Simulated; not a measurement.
# Molecular dynamics of Li7H8S8, charge -1

input.yaml

```yaml
accuracy: low
crystal:
  lattice:
    - [-6.162146, -3.962657, 0.0]
    - [6.162146, -3.962657, 0.0]
    - [0.0, 0.0, 7.911094]
  atoms:
    - { symbol: Li, position: [0.1266654, 0.3765059, 0.248523] }
    - { symbol: Li, position: [0.8765059, 0.6266654, 0.248523] }
    - { symbol: Li, position: [0.8733346, 0.6234941, 0.748523] }
    - { symbol: H, position: [0.4947417, 0.4947417, 0.9341307] }
    - { symbol: H, position: [0.0052583, 0.0052583, 0.4341307] }
    - { symbol: H, position: [0.8124833, 0.3124833, 0.4990425] }
    - { symbol: H, position: [0.1875167, 0.6875167, 0.9990425] }
    - { symbol: S, position: [0.4984262, 0.4984262, 0.762798] }
    - { symbol: S, position: [0.0015738, 0.0015738, 0.262798] }
    - { symbol: S, position: [0.9835164, 0.4835164, 0.4995907] }
    - { symbol: S, position: [0.0164836, 0.5164836, 0.9995907] }
    - { symbol: Li, position: [0.6266654, 0.8765059, 0.248523] }
    - { symbol: Li, position: [0.3765059, 0.1266654, 0.248523] }
    - { symbol: Li, position: [0.3733346, 0.1234941, 0.748523] }
    - { symbol: Li, position: [0.6234941, 0.8733346, 0.748523] }
    - { symbol: H, position: [0.9947417, 0.9947417, 0.9341307] }
    - { symbol: H, position: [0.5052583, 0.5052583, 0.4341307] }
    - { symbol: H, position: [0.3124833, 0.8124833, 0.4990425] }
    - { symbol: H, position: [0.6875167, 0.1875167, 0.9990425] }
    - { symbol: S, position: [0.9984262, 0.9984262, 0.762798] }
    - { symbol: S, position: [0.5015738, 0.5015738, 0.262798] }
    - { symbol: S, position: [0.4835164, 0.9835164, 0.4995907] }
    - { symbol: S, position: [0.5164836, 0.0164836, 0.9995907] }
total_charge: -1
basis:
  ecutwfc: 420.0
kpoints:
  mp_grid: { grid: [2, 2, 2] }
hamiltonian:
  xc: pbe
scf:
  occupations: { method: fermi_dirac, width: 0.05 }
  lower_state_search: "off"
md:
  timestep: 0.5
  n_steps: 150
  ensemble: nvt_langevin
  temperature: 1200.0
  initial_velocities: maxwell_boltzmann
  seed: 166805
  friction: 0.01
```

Run as:

```bash
$ dft run input.yaml --threads 1 --pin off --max-ram 3072MiB --backend cpu --events-out ev --progress --plain --runs-dir out
```

It starts from an unrelaxed structure (largest force component 0.37 eV/Å).

Output, in part (step lines):

```
md step     0: t =     0.00 fs  T =  1147.8 K  F+E_penalty+E_count = -8790.42039428 eV  E_kin = 3.412464 eV  (8 SCF iters)
md step     1: t =     0.50 fs  T =  1151.9 K  F+E_penalty+E_count = -8790.40223623 eV  E_kin = 3.424516 eV  (7 SCF iters)
md step     2: t =     1.00 fs  T =  1122.1 K  F+E_penalty+E_count = -8790.33364315 eV  E_kin = 3.336123 eV  (7 SCF iters)
md step     3: t =     1.50 fs  T =  1025.8 K  F+E_penalty+E_count = -8790.23015723 eV  E_kin = 3.049541 eV  (7 SCF iters)
md step     4: t =     2.00 fs  T =   987.1 K  F+E_penalty+E_count = -8790.11610809 eV  E_kin = 2.934546 eV  (7 SCF iters)
md step     5: t =     2.50 fs  T =   916.4 K  F+E_penalty+E_count = -8790.01395405 eV  E_kin = 2.724458 eV  (5 SCF iters)
md step     6: t =     3.00 fs  T =   892.7 K  F+E_penalty+E_count = -8789.95638759 eV  E_kin = 2.654031 eV  (5 SCF iters)
md step     7: t =     3.50 fs  T =   900.8 K  F+E_penalty+E_count = -8789.95347658 eV  E_kin = 2.678109 eV  (4 SCF iters)
[... lines left out ...]
md step   150: t =    75.00 fs  T =  1127.7 K  F+E_penalty+E_count = -8788.02771800 eV  E_kin = 3.352680 eV  (6 SCF iters)
```

The steps, from the saved trajectory:

| time (fs) | T (K) | potential energy less start (eV) |
| --- | --- | --- |
| 0.0 | 1148 | 0.000 |
| 2.5 | 916 | 0.406 |
| 5.0 | 1018 | 0.252 |
| 7.5 | 891 | 0.454 |
| 10.0 | 799 | 0.844 |
| 12.5 | 814 | 0.845 |
| 15.0 | 712 | 1.225 |
| 17.5 | 680 | 1.418 |
| 20.0 | 735 | 1.605 |
| 22.5 | 585 | 1.960 |
| 25.0 | 600 | 1.858 |
| 27.5 | 593 | 1.924 |
| 30.0 | 628 | 1.858 |
| 32.5 | 683 | 1.699 |
| 35.0 | 543 | 2.029 |
| 37.5 | 596 | 1.854 |
| 40.0 | 727 | 1.919 |
| 42.5 | 656 | 2.155 |
| 45.0 | 767 | 1.933 |
| 47.5 | 709 | 2.355 |
| 50.0 | 672 | 2.362 |
| 52.5 | 696 | 2.451 |
| 55.0 | 714 | 2.617 |
| 57.5 | 825 | 2.367 |
| 60.0 | 844 | 2.725 |
| 62.5 | 856 | 2.704 |
| 65.0 | 897 | 2.404 |
| 67.5 | 839 | 2.576 |
| 70.0 | 1087 | 2.255 |
| 72.5 | 1108 | 2.268 |
| 75.0 | 1128 | 2.393 |

All steps were run. The mean temperature of the second half is 32 % below the set value. A run of 0.075 ps of so small a system gives no equilibrium averages. Limits of this set-up: low accuracy level, charged cell in a uniform background, uncorrected.

Mean squared displacements from the first frame to the last, about the centre of mass: Li 0.29 Å², H 0.58 Å², S 0.15 Å².

Last frame:

```xyz
23
Lattice="-6.1621 -3.9627 0.0000 6.1621 -3.9627 0.0000 0.0000 0.0000 7.9111" Properties=species:S:1:pos:R:3
Li 1.849 -2.306 1.884
Li -1.613 -6.412 2.471
Li -1.752 -5.996 6.170
H 0.646 -3.018 7.125
H -0.188 -1.147 3.298
H -3.259 -4.264 4.021
H 3.827 -3.772 8.254
S 0.102 -3.692 6.044
S -0.057 -0.352 2.162
S -3.078 -5.563 4.003
S 3.467 -2.417 8.238
Li 1.326 -6.193 2.627
Li -2.358 -2.003 1.961
Li -1.295 -1.785 6.428
Li 1.216 -5.696 6.416
H 0.529 -8.112 7.398
H 0.301 -3.670 3.530
H 2.751 -4.205 4.036
H -3.340 -3.700 7.851
S -0.106 -7.835 6.049
S 0.110 -4.182 2.313
S 2.663 -5.609 4.201
S -3.538 -2.448 7.993
```

Run time: 12 min on 1 thread of Arm Neoverse V2, on a shared host, peak memory 0.69 GiB.
